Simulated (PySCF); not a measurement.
# C6H4FNO2: the cost of one run

Programs: PySCF 2.14.0, with density-fitted response routines of our own. Each step states its level of theory. These are calculated values for one molecule, in the gas phase or a continuum, unless marked as measured. Atoms are numbered from 0 throughout.

### Step 1. The molecule as given

14 atoms, charge 0, multiplicity 1; geometry from: GFN2-xTB. The atoms were then displaced at random by about 0.01 Å, so the start is not that level's minimum.

Bonds of the start (Å): O0–N1 1.20, N1–O2 1.20, N1–C3 1.41, C3–C4 1.41, C4–C5 1.38, C5–C6 1.37, C6–C7 1.39, C7–F8 1.35, C7–C9 1.36, C9–C3 1.41, C4–H10 1.07, C5–H11 1.08, C6–H12 1.11, C9–H13 1.08.

### Step 2. Optimising the geometry at PBE0-D3(BJ)/def2-TZVP

What the job is given:

```
{"job": {"xc": "PBE0", "basis": "def2-TZVP", "d3": "d3bj", "grid": 2, "shake": 0.01, "kind": "geom"}, "charge": 0, "multiplicity": 1}
O      2.685350     1.477160     0.197430
N      2.283750     0.358550     0.035000
O      2.995460    -0.598090    -0.107580
C      0.894670     0.129410     0.007710
C      0.384770    -1.172800    -0.177450
C     -0.981770    -1.382410    -0.192630
C     -1.850570    -0.332310    -0.037110
C     -1.342130     0.955460     0.133430
F     -2.217200     1.975560     0.305080
C     -0.002660     1.202450     0.176330
H      1.084670    -1.976450    -0.275090
H     -1.353350    -2.385530    -0.321080
H     -2.955840    -0.472380    -0.062030
H      0.367700     2.206320     0.310220
```

Run with:

```sh
> OMP_NUM_THREADS=2 python probes_run.py task.json out
```

One launch serves the whole session: the jobs run in the order shown.

**Question.** How long does this first job take on 2 threads of Intel Xeon at 2.70GHz, shared host, and how much memory does it need?

About 12 min, with a peak of 2.5 GiB.
